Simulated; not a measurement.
# TeRu: a trial structure relaxed, part 2 of 2

Where does this trial cell of TeRu go when cell and atoms are let free?

DFT PBE, scalar-relativistic, plane waves, PAW. The steps go on from the part before.

## 4. Coarse relaxation, continued

The end of the coarse run is made exact in the group found at a tolerance of 0.06 Å and reduced to its primitive cell.

The input, input.yaml:

```yaml
crystal:
  lattice:
    - [3.3125068295, 0.0, 0.0]
    - [0.0, 3.3125068295, 0.0]
    - [0.0, 0.0, 3.3125068295]
  atoms:
    - { symbol: Te, position: [0.5, 0.5, 0.5] }
    - { symbol: Ru, position: [0.0, 0.0, 0.0] }
basis:
  ecutwfc: 420
kpoints:
  mp_grid: { grid: [6, 6, 6] }
hamiltonian:
  xc: pbe
scf:
  occupations: { method: gaussian, width: 0.1 }
  lower_state_search: "off"
output:
  forces: true
  stress: true
  eigenvalues: true
relax:
  adjacent_minimum: "off"
  f_tol: 0.04
  max_steps: 70
  cell: { stress_tol: 0.4 }
```

Launch:

```bash
$ dft run input.yaml --threads 1 --pin off --max-ram 2560MiB --backend cpu --events-out ev --progress --plain --runs-dir out
```

Standard output, shortened:

```text
[...]
relax step   4: F+E_penalty+E_count = -12857.81918097 eV  Δ(F+E_penalty+E_count) = -7.078e-5 eV  max|allowed force component| = 9.861e-31 eV/Å  Δτ_max = 0.0000 Å  P = -0.013 GPa  Ω = 36.499 Å³  stress off target by 1.26e-2 GPa  SCF on the basis re-selected at this cell (its energy is not [...]
SCF converged after 7 iterations
Free energy (F): -12857.819181 eV
[...]
E sigma→0 (E₀):  -12857.806651 eV
[...]
  F+E_penalty+E_count = -12857.81918097 eV   max|allowed force component| = 9.861e-31 eV/Å   (the final SCF, on the basis selected at the relaxed cell)
  cell:  # Å, volume = 36.4987 Å³
    - [3.3171048602168933, 1.2839532962581572e-34, 0.0]
    - [1.2839532962581572e-34, 3.3171048602168933, 0.0]
    - [0.0, 0.0, 3.3171048602168933]
  atoms:
    - { symbol: Te, position: [0.5, 0.5, 0.5] }
    - { symbol: Ru, position: [9.694497690225431e-47, 8.813179718386756e-48, 0.0] }
```

Wall time 4.4 s (1 thread of Arm Neoverse V1, shared host); peak memory 0.3 GiB.

## 5. Spin check on a coarse mesh

The input, input.yaml:

```yaml
crystal:
  lattice:
    - [3.3171048602, 0.0, 0.0]
    - [0.0, 3.3171048602, 0.0]
    - [0.0, 0.0, 3.3171048602]
  atoms:
    - { symbol: Te, position: [0.5, 0.5, 0.5] }
    - { symbol: Ru, position: [0.0, 0.0, 0.0], spin: 1.0 }
basis:
  ecutwfc: 420
kpoints:
  mp_grid: { grid: [6, 6, 6] }
hamiltonian:
  xc: pbe
scf:
  occupations: { method: gaussian, width: 0.1 }
  lower_state_search: "off"
output:
  forces: true
  stress: true
  eigenvalues: true
  populations: true
magnetization:
  spin_polarized: true
```

Launch:

```bash
$ dft run input.yaml --threads 1 --pin off --max-ram 2560MiB --backend cpu --events-out ev --progress --plain --runs-dir out
```

Standard output, shortened:

```text
[...]
SCF converged after 14 iterations
Magnetization: 0.7901 μB (16.3951 up, 15.6049 down)
Absolute magnetization: 0.8162 μB (∫|ρ↑−ρ↓|, with the PAW one-centre terms)
Spin contamination: 0.0079 ħ² per cell (⟨S²⟩ above its minimum at these occupations)
Per-site moments (μB) at R_I (Å): [(0.010182194531265487, 1.184987543829387), (0.7593482616193602, 1.184987543829387)]
Free energy (F): -12857.849600 eV
[...]
--- Stress (GPa, compression-positive) ---
        0.577502      -0.000000      -0.000000
        0.000000       0.577502       0.000000
        0.000000       0.000000       0.577502
  P = ⅓ Tr σ = 0.5775 GPa (5.775 kbar)
--- Band table (eV; the first three rows and the last of 40) ---
[... band rows left out ...]
[...]
--- Löwdin populations: 2 sites ---
  site symbol       q [e]    m [muB]
     0     Te     15.6216     0.0364
     1     Ru     16.1622     0.7627
  spilling = 0.006758 (of n_electrons = 32.000000)
```

It took 3.7 s on 1 thread of Arm Neoverse V1, shared host; peak memory 0.29 GiB.

Per atom:

| atom | moment in the atom's sphere (μB) | Löwdin electrons |
| --- | --- | --- |
| Te1 | 0.01 | 15.62 |
| Ru2 | 0.76 | 16.16 |

The Löwdin counts miss 0.22 of the 32 electrons, which the atomic orbitals do not span, so they are no charges.

The same cell is solved with trial moments on Ru. The largest site moment that stays is 0.76 μB and the cell's total 0.79 μB. The workflow keeps spin only above 0.25 μB on a site, so spin is kept from here on.

## 6. Full relaxation

The end of the coarse run is made exact in the group found at a tolerance of 0.06 Å and reduced to its primitive cell.

The input, input.yaml:

```yaml
crystal:
  lattice:
    - [3.3171048602, 0.0, 0.0]
    - [0.0, 3.3171048602, 0.0]
    - [0.0, 0.0, 3.3171048602]
  atoms:
    - { symbol: Te, position: [0.5, 0.5, 0.5] }
    - { symbol: Ru, position: [0.0, 0.0, 0.0], spin: 0.84 }
basis:
  ecutwfc: 420
kpoints:
  mp_grid: { grid: [16, 16, 16] }
hamiltonian:
  xc: pbe
scf:
  occupations: { method: gaussian, width: 0.1 }
output:
  forces: true
  stress: true
  eigenvalues: true
  populations: true
  write_density: true
  write_potential: true
  elf: true
  volumetric_format: npy
magnetization:
  spin_polarized: true
relax:
  adjacent_minimum: "off"
  f_tol: 0.01
  max_steps: 80
  cell: { stress_tol: 0.05 }
```

Launch:

```bash
$ dft run input.yaml --threads 1 --pin off --max-ram 2560MiB --backend cpu --events-out ev --progress --plain --runs-dir out
```

Standard output:

```text
Warning: RAYON_NUM_THREADS=1 ignored (pool sized by the plan → 1); use --threads N
Engine: dft, aarch64-unknown-linux-gnu
Pseudopotentials: kind: paw
Pseudopotential: Te, paw, valence charge 16, recommended cutoff 420 eV (normal), Te.paw
Pseudopotential: Ru, paw, valence charge 16, recommended cutoff 420 eV (normal), Ru.paw
Functional definition: PBE
  parameter kappa = 0.804
  parameter beta = 0.06672455060314922
  exchange = pbe_x(kappa = kappa, mu = beta*pi^2/3)
  correlation = pbe_c(beta = beta)
Crystal: 2 atoms, lattice volume = 36.499 Å³
Basis set: ecut = 420 eV, 739 PW (Γ), exchange–correlation on 48×48×48 points (8 copies of the dense FFT grid, shifted against one another)
Bands: 21, of which v1, the nominal top of the filled ones, is band 16 counted from 1 (15 counted from 0)
Symmetry: 48 space group operations
Space group: Pm-3m (ITA 221), of the structure as read, at distance tolerance 3.3e-5 Å
Magnetic group: BNS 221.92 (UNI 1594), of the structure as read, at distance tolerance 3.3e-5 Å
k-points: 165 of 4096
Non-local potential: Te, projectors of the file, l = 0: 2, l = 1: 2, l = 2: 2, l = 3: 2
Non-local potential: Ru, projectors of the file, l = 0: 3, l = 1: 2, l = 2: 2, l = 3: 1
PAW form: soft (Blöchl's): semilocal exchange-correlation on the pseudo side does not see the compensation charge
PAW one-centre angular grid: Te, 590 points (default); XC on 64 Gauss nodes
PAW one-centre angular grid: Ru, 590 points (default); XC on 64 Gauss nodes
Initial density: superposition of atomic densities (chi_scale 0.1, normalization cell)
Starting moments: Σ|m| = 0.84 μB on 1 of 2 sites
Initial wavefunctions: pseudopotential atomic-orbital guess
Functional: x = pbe(κ = 0.804, μ = 0.2195149727645171), c = pbe(β = 0.06672455060314922)
iter 1 solved again at ethr=2.26e-3 eV; its pass at ethr=3.10e-3 eV (dr2=7.24e-1 eV) is discarded
SCF iter   1: F=—  HF=-12858.223089 eV  |F-HF|=—  |Δ(HF+E_count)|=         —  Δρ=2.38e-2 (↑2.22e-2 ↓2.38e-2)  dr2=7.27e-1  dr2_m=2.14e-2  M=0.728 μB ∫|m|=0.747 μB  β_m=0.30  ethr=2.26e-3  ⟨swp⟩=1.0  Hψ=40524  notcnv=0
Mixer restart at iter 1: flushing history
preconditioner: auto → none  [metal: Δε(μ)=0.004 eV  Ē_g=8.959 eV  σ=0.100 eV  W_gap=0.02  n_scr=6 (ndim 8)  ℏωp=23.0 eV  f_vac=0.000  D(μ)=2.33/eV (n_scr^D=26)  sad-step TF]
SCF iter   2: F=—  HF=-12857.944314 eV  |F-HF|=—  |Δ(HF+E_count)|=   2.79e-1  Δρ=1.58e-2 (↑1.40e-2 ↓1.58e-2)  dr2=2.74e-1  dr2_m=1.35e-2  M=0.727 μB ∫|m|=0.749 μB  β_m=0.53  ethr=2.26e-3  ⟨swp⟩=2.0  Hψ=8280  notcnv=0
SCF iter   3: F=—  HF=-12857.847337 eV  |F-HF|=—  |Δ(HF+E_count)|=         —  Δρ=4.11e-3 (↑3.87e-3 ↓4.11e-3)  dr2=1.54e-2  dr2_m=2.00e-3  M=0.710 μB ∫|m|=0.739 μB  β_m=0.53  ethr=8.56e-4  ⟨swp⟩=2.2  Hψ=11705  notcnv=0  defer=50
Mixer restart at iter 3: flushing history
SCF iter   4: F=—  HF=-12857.848295 eV  |F-HF|=—  |Δ(HF+E_count)|=   9.58e-4  Δρ=3.87e-3 (↑3.87e-3 ↓3.02e-3)  dr2=1.88e-2  dr2_m=9.36e-4  M=0.721 μB ∫|m|=0.750 μB  β_m=0.53  ethr=4.82e-5  ⟨swp⟩=2.4  Hψ=14490  notcnv=0  defer=107
SCF iter   5: F=—  HF=-12857.848778 eV  |F-HF|=—  |Δ(HF+E_count)|=   4.83e-4  Δρ=1.54e-3 (↑1.33e-3 ↓1.54e-3)  dr2=4.45e-4  dr2_m=5.37e-4  M=0.721 μB ∫|m|=0.750 μB  β_m=0.65  ethr=4.82e-5  ⟨swp⟩=2.0  Hψ=9471  notcnv=0  defer=51
SCF iter   6: F=—  HF=-12857.850270 eV  |F-HF|=—  |Δ(HF+E_count)|=   1.49e-3  Δρ=5.65e-4 (↑5.65e-4 ↓4.30e-4)  dr2=5.30e-5  dr2_m=7.63e-5  M=0.728 μB ∫|m|=0.759 μB  β_m=0.83  ethr=1.39e-6  ⟨swp⟩=2.0  Hψ=13063  notcnv=0  defer=56
SCF iter   7: F=—  HF=-12857.850351 eV  |F-HF|=—  |Δ(HF+E_count)|=   8.12e-5  Δρ=1.16e-4 (↑5.19e-5 ↓1.16e-4)  dr2=6.88e-6  dr2_m=1.39e-6  M=0.733 μB ∫|m|=0.764 μB  β_m=0.80  ethr=1.66e-7  ⟨swp⟩=2.0  Hψ=12182  notcnv=0  defer=58
SCF iter   8: F=—  HF=-12857.850349 eV  |F-HF|=—  |Δ(HF+E_count)|=   1.28e-6  Δρ=4.44e-5 (↑1.56e-5 ↓4.44e-5)  dr2=2.08e-6  dr2_m=1.39e-7  M=0.733 μB ∫|m|=0.765 μB  β_m=0.81  ethr=2.15e-8  ⟨swp⟩=2.3  Hψ=11759  notcnv=0  defer=58
SCF iter   9: F=—  HF=-12857.850350 eV  |F-HF|=—  |Δ(HF+E_count)|=   1.02e-7  Δρ=1.49e-5 (↑5.69e-6 ↓1.49e-5)  dr2=1.53e-7  dr2_m=1.54e-8  M=0.734 μB ∫|m|=0.765 μB  β_m=0.82  ethr=6.49e-9  ⟨swp⟩=2.1  Hψ=9086  notcnv=0  defer=58
SCF iter  10: F=—  HF=-12857.850350 eV  |F-HF|=—  |Δ(HF+E_count)|=   2.53e-8  Δρ=3.16e-6 (↑3.16e-6 ↓1.21e-6)  dr2=7.28e-9  dr2_m=8.11e-10  M=0.734 μB ∫|m|=0.766 μB  β_m=0.91  ethr=4.79e-10  ⟨swp⟩=2.2  Hψ=11298  notcnv=0  defer=58
SCF iter  11: F=-12857.850350 eV  HF=-12857.850350 eV  |F-HF|=1.70e-9  |Δ(HF+E_count)|=  3.46e-11  Δρ=9.84e-7 (↑9.84e-7 ↓7.73e-7)  dr2=1.91e-9  dr2_m=1.26e-11  M=0.734 μB ∫|m|=0.766 μB  ethr=2.27e-11  ⟨swp⟩=6.8  Hψ=37417  notcnv=0
SCF 1 converged in 11 iterations: F = -12857.850350 eV  dr2 = 1.91e-9
relax step   1: F+E_penalty+E_count = -12857.85034951 eV  Δ(F+E_penalty+E_count) = +0.000e0 eV  max|allowed force component| = 8.612e-30 eV/Å  Δτ_max = 0.0000 Å  P = +0.922 GPa  Ω = 36.499 Å³  (11 SCF iters, dr2 threshold 1.00e-7 eV, accepted)
[... 14 lines left out ...]
relax step   2: F+E_penalty+E_count = -12857.84786149 eV  Δ(F+E_penalty+E_count) = +2.488e-3 eV  max|allowed force component| = 2.169e-30 eV/Å  Δτ_max = 0.0000 Å  P = -1.853 GPa  Ω = 37.229 Å³  energy of the carried Pulay correction = -2.461e-4 eV  (7 SCF iters, dr2 threshold 2.00e-7 eV, rejected (line search))
[... 14 lines left out ...]
relax step   3: F+E_penalty+E_count = -12857.85093605 eV  Δ(F+E_penalty+E_count) = -5.865e-4 eV  max|allowed force component| = 2.827e-30 eV/Å  Δτ_max = 0.0000 Å  P = -0.023 GPa  Ω = 36.738 Å³  energy of the carried Pulay correction = -8.125e-5 eV  (10 SCF iters, accepted)
[... 12 lines left out ...]
relax step   4: F+E_penalty+E_count = -12857.85101274 eV  Δ(F+E_penalty+E_count) = -7.669e-5 eV  max|allowed force component| = 3.418e-30 eV/Å  Δτ_max = 0.0000 Å  P = -0.025 GPa  Ω = 36.738 Å³  stress off target by 2.54e-2 GPa  SCF on the basis re-selected at this cell (its energy is not comparable with the rows above)  (8 SCF iters)
basis re-selected at this cell: Δ(F+E_penalty+E_count) = -7.669e-5 eV, ΔP = -0.002 GPa vs the last step (what re-selecting the basis moved, of the pressure what is left beyond the Pulay correction that the steps carried, after the strain that the cell walked since its last selection, with what the two solves' SCF thresholds leave and, on support functions, any second-order correction that the steps lacked; it is no measure of the basis error at this ecutwfc). This SCF's stress stands 2.54e-2 GPa from its target on what of the cell is left free (relax.cell.stress_tol is 5.00e-2 GPa) and its largest allowed force component is 3.42e-30 eV/Å (relax.f_tol is 1.00e-2 eV/Å): within both
SCF converged after 8 iterations
Magnetization: 0.7437 μB (16.3718 up, 15.6282 down)
Absolute magnetization: 0.7749 μB (∫|ρ↑−ρ↓|, with the PAW one-centre terms)
Spin contamination: 0.0101 ħ² per cell (⟨S²⟩ above its minimum at these occupations)
Per-site moments (μB) at R_I (Å): [(0.01141338882376592, 1.1875746582919724), (0.7201646254508735, 1.1875746582919724)]
Free energy (F): -12857.851013 eV
Harris-Foulkes:  -12857.851013 eV  (|F-HF|=0.00e0)
Internal energy: -12857.840121 eV  (E = F + TS)
E sigma→0 (E₀):  -12857.845567 eV
Entropy (-TS):   -0.010892 eV (-5.446 meV/atom)
Fermi energy:    18.376732 eV
--- Per-component energies (eV) ---
  E_band       = -251.857713
  E_kinetic    = 699.191421
  E_local      = -2196.300253  (includes V_loc(G=0)·N_el)
  E_nonlocal   = 36.772329
  E_hartree    = 1078.513882
  E_xc         = -315.376669
  E_vxc        = -344.124789  (∫ρ·V_xc dr)
  E_paw        = -8125.159083  (= ΣΔE_a)
  E_vpaw       = -604.423806  (= ΣTr[D̂ρ^β])
  E_aug_tail   = -0.000405  (compensation charges beyond the density's cutoff)
  E_ewald      = -4035.481342
  E_smearing   = -0.010892  (= −TS)
  E_closure    = 0.000000  (closes the sum)
  Σ components = -12857.851013   (vs F -12857.851013, Δ=0.00e0)
--- Forces (eV/Å), atoms counted from 1 ---
  atom   1  Te     0.00000000    -0.00000000    -0.00000000
  atom   2  Ru    -0.00000000    -0.00000000    -0.00000000
  max |Σ_I F_I| component: 7.89e-30 eV/Å
--- Stress (GPa, compression-positive) ---
       -0.025410       0.000000       0.000000
       -0.000000      -0.025410      -0.000000
        0.000000      -0.000000      -0.025410
  P = ⅓ Tr σ = -0.0254 GPa (-0.254 kbar)
--- Band table (eV; the first three rows and the last of 330) ---
  k-point 0 ↑: bands = ["-54.2229", "-24.2591", "-24.2591", "-24.2591", "-19.5634", "-19.5634", "-19.5166", "-19.5166", "-19.5166", "3.6496", "14.7001", "14.7001", "17.2420", "17.2420", "17.2420", "17.4863", "17.4863", "17.4863", "22.0614", "25.9282", "25.9282"]
  k-point 1 ↑: bands = ["-54.2228", "-24.2617", "-24.2590", "-24.2590", "-19.5634", "-19.5619", "-19.5168", "-19.5168", "-19.5165", "3.6980", "14.6067", "14.7161", "16.8219", "16.8219", "17.2445", "17.2738", "17.9558", "17.9558", "22.3420", "25.8324", "26.1182"]
  k-point 2 ↑: bands = ["-54.2224", "-24.2689", "-24.2587", "-24.2587", "-19.5632", "-19.5575", "-19.5174", "-19.5174", "-19.5164", "3.8412", "14.2455", "14.7625", "16.3538", "16.3538", "16.9414", "17.2517", "18.5724", "18.5724", "22.9036", "25.5687", "26.7386"]
  k-point 164 ↓: bands = ["-53.6862", "-23.7601", "-23.7601", "-23.7601", "-19.5230", "-19.5230", "-19.5230", "-19.4962", "-19.4962", "8.5045", "11.8482", "11.8482", "11.8482", "18.8692", "18.8692", "20.1819", "20.1819", "20.1819", "21.2222", "21.2222", "21.2222"]
--- Relaxed structure (3 steps of the walk, 2 accepted, 1 SCFs on fresh bases) ---
  F+E_penalty+E_count = -12857.85101274 eV   max|allowed force component| = 3.418e-30 eV/Å   (the final SCF, on the basis selected at the relaxed cell)
  cell:  # Å, volume = 36.7383 Å³
    - [3.3243469025340513, 1.2839532962581572e-34, 0.0]
    - [1.2839532962581572e-34, 3.3243469025340513, 0.0]
    - [0.0, 0.0, 3.3243469025340513]
  atoms:
    - { symbol: Te, position: [0.5, 0.5, 0.5] }
    - { symbol: Ru, position: [-1.54016857063608e-47, 1.1001204075972001e-48, 1.6501806113958003e-48] }
--- Löwdin populations: 2 sites ---
  site symbol       q [e]    m [muB]
     0     Te     15.6325     0.0338
     1     Ru     16.1514     0.7272
  spilling = 0.006753 (of n_electrons = 32.000000)
```

It took 71 s on 1 thread of Arm Neoverse V1, shared host; peak memory 0.48 GiB.

Relaxation path:

```csv
step,E - E(step 1) (eV/cell),largest force component (eV/Å),pressure (GPa),volume (Å³)
1,0.0000,0.0000,0.92,36.50
2,0.0025,0.0000,-1.85,37.23
3,-0.0006,0.0000,-0.02,36.74
4,-0.0007,0.0000,-0.03,36.74
```

Step 1 is the start. Step 4 repeats the geometry before it on a plane-wave basis chosen anew for that cell, so its energy need not be comparable with the rows above. Step 2 was tried and not accepted.

|  | before | after | change |
| --- | --- | --- | --- |
| a (Å) | 3.317 | 3.324 | +0.2 % |
| b (Å) | 3.317 | 3.324 | +0.2 % |
| c (Å) | 3.317 | 3.324 | +0.2 % |
| volume (Å³/atom) | 18.25 | 18.37 | +0.7 % |
| shortest distance (Å) | 2.873 | 2.879 | +0.2 % |
| space group (0.01 Å) | Pm-3m | Pm-3m | same |

The run keeps the 48 symmetry operations of the start, so it could not have lowered the symmetry.

Site by site:

| atom | moment in the atom's sphere (μB) | Löwdin electrons |
| --- | --- | --- |
| Te1 | 0.01 | 15.63 |
| Ru2 | 0.72 | 16.15 |

The Löwdin counts miss 0.22 of the 32 electrons, which the atomic orbitals do not span, so they are no charges.

Density in a lattice plane of the grid's cell (edges 3.32 and 3.32 Å, at 0.000 of the third edge), which holds Ru.

Ten even steps from ' ' (0.16 e/Å³) to '@' (10.09 e/Å³):
```
@@@@%%##==::..                      ..::==##%%@@
%%%%##++--::..                      ..::--++##%%
**++++--::..                          ..::--++++
----::::..                              ..::::--
......                                      ....
                                                
                                                
                                                
                                                
                                                
                                                
                                                
                                                
                                                
......                                      ....
----::::..                              ..::::--
**++++--::..                          ..::--++++
%%%%##++--::..                      ..::--++##%%
@@@@%%##==::..                      ..::==##%%@@
@@@@@@##++--..                      ..--++##@@@@
```
Columns run along the first of these edges and rows up along the second, over one cell in 24 and 20 even steps from the bottom left corner. Atoms in the plane (fractional): Ru at (1.00, 0.00).

ELF in the same plane.

Ten even steps from '0' (0.14) to '9' (0.66):
```
357998631111111113689975
789997521111111112579998
999975311111111111357999
988753211111111111235788
665432111111111111123456
322111111111111111111122
111111111100000111111111
111111111000000011111111
111111110000000001111111
111111110000000001111111
111111110000000001111111
111111111000000011111111
111111111100000111111111
322111111111111111111122
665432111111111111123456
988753211111111111235788
999975311111111111357999
789997521111111112579998
357998631111111113689975
025998632111111123689952
```
Columns run along the first of these edges and rows up along the second, over one cell in 24 and 20 even steps from the bottom left corner. Atoms in the plane (fractional): Ru at (1.00, 0.00).

Both are smooth fields of the valence electrons: close to the nuclei they are not physical.

Spin density (up less down) in a lattice plane of the grid's cell (edges 3.32 and 3.32 Å, at 0.000 of the third edge), which holds Ru.

Ten even steps from '0' (0.00 e/Å³) to '9' (0.47 e/Å³):
```
877775321000000012357777
975443210000000001234457
975321100000000000112357
864211000000000000011246
432110000000000000001123
211100000000000000000111
000000000000000000000000
000000000000000000000000
000000000000000000000000
000000000000000000000000
000000000000000000000000
000000000000000000000000
000000000000000000000000
211100000000000000000111
432110000000000000001123
864211000000000000011246
975321100000000000112357
975443210000000001234457
877775321000000012357777
989997421000000012479998
```
Columns run along the first of these edges and rows up along the second, over one cell in 24 and 20 even steps from the bottom left corner. Atoms in the plane (fractional): Ru at (1.00, 0.00).

Outside the cores ELF peaks at 0.52 on the Te–Ru line, 1.2 Å from Te.

## 7. Variant: ecutrho_ratio 12

The input, input.yaml:

```yaml
crystal:
  lattice:
    - [3.3243469025, 0.0, 0.0]
    - [0.0, 3.3243469025, 0.0]
    - [0.0, 0.0, 3.3243469025]
  atoms:
    - { symbol: Te, position: [0.5, 0.5, 0.5] }
    - { symbol: Ru, position: [0.0, 0.0, 0.0], spin: 0.84 }
basis:
  ecutwfc: 420
  ecutrho_ratio: 12
kpoints:
  mp_grid: { grid: [16, 16, 16] }
hamiltonian:
  xc: pbe
scf:
  occupations: { method: gaussian, width: 0.1 }
output:
  forces: true
  eigenvalues: true
  stress: true
magnetization:
  spin_polarized: true
```

Launch:

```bash
$ dft run input.yaml --threads 1 --pin off --max-ram 2560MiB --backend cpu --events-out ev --progress --plain --runs-dir out
```

Standard output, shortened:

```text
Warning: RAYON_NUM_THREADS=1 ignored (pool sized by the plan → 1); use --threads N
[...]
Pseudopotentials: kind: paw
Pseudopotential: Te, paw, valence charge 16, recommended cutoff 420 eV (normal), Te.paw
Pseudopotential: Ru, paw, valence charge 16, recommended cutoff 420 eV (normal), Ru.paw
Functional definition: PBE
[...]
Crystal: 2 atoms, lattice volume = 36.738 Å³
[...]
Entropy (-TS):   -0.010892 eV (-5.446 meV/atom)
Fermi energy:    18.376735 eV
[...]
--- Forces (eV/Å), atoms counted from 1 ---
  atom   1  Te     0.00000000    -0.00000000    -0.00000000
  atom   2  Ru    -0.00000000     0.00000000     0.00000000
[...]
--- Stress (GPa, compression-positive) ---
       -0.025391       0.000000       0.000000
        0.000000      -0.025391       0.000000
        0.000000      -0.000000      -0.025391
  P = ⅓ Tr σ = -0.0254 GPa (-0.254 kbar)
--- Band table (eV; the first three rows and the last of 330) ---
[... band rows left out ...]
[...]
```

Run time: 20 s. Hardware: 1 thread of Arm Neoverse V1, shared host; peak memory 0.55 GiB.

| run | ending | energy change | pressure (GPa) | gap (eV) | abs. moment (μB) | force (eV/Å) | cycles | time |
| --- | --- | --- | --- | --- | --- | --- | --- | --- |
| step 6 | converged | 0 | 0.0 | 0.00 | 0.77 | 0.00 | - | 71 s |
| variant | converged | 0.0 meV/atom | 0.0 | 0.00 | 0.78 | 0.00 | 10 | 20 s |

Changing the numerical grids hardly moves the energy: 0.0 meV/atom.

## 8. What came out

The summary covers parts 1 to 2. Changes of volume or cell count from the first structure of part 1.

| quantity | value |
| --- | --- |
| symmetry at the end (tolerance 0.05 Å) | space group Pm-3m (No. 221) |
| conventional cell | a = 3.324 Å, b = 3.324 Å, c = 3.324 Å, α = 90.00°, β = 90.00°, γ = 90.00° |
| volume | 18.37 Å³/atom |
| energy over the elements | +0.40 eV/atom |
| gap on the mesh | none (metal) |
| total moment | 0.74 μB/cell |

The space group Pm-3m (No. 221) is kept, and the volume per atom shrinks by 29.8 % from the first guess. The formation energy is positive, so the separate elements lie lower. No finished test with a distortion of lower symmetry is shown, so the end may be a saddle point. Spin-orbit coupling is left out for Te. Other magnetic orders were not searched.
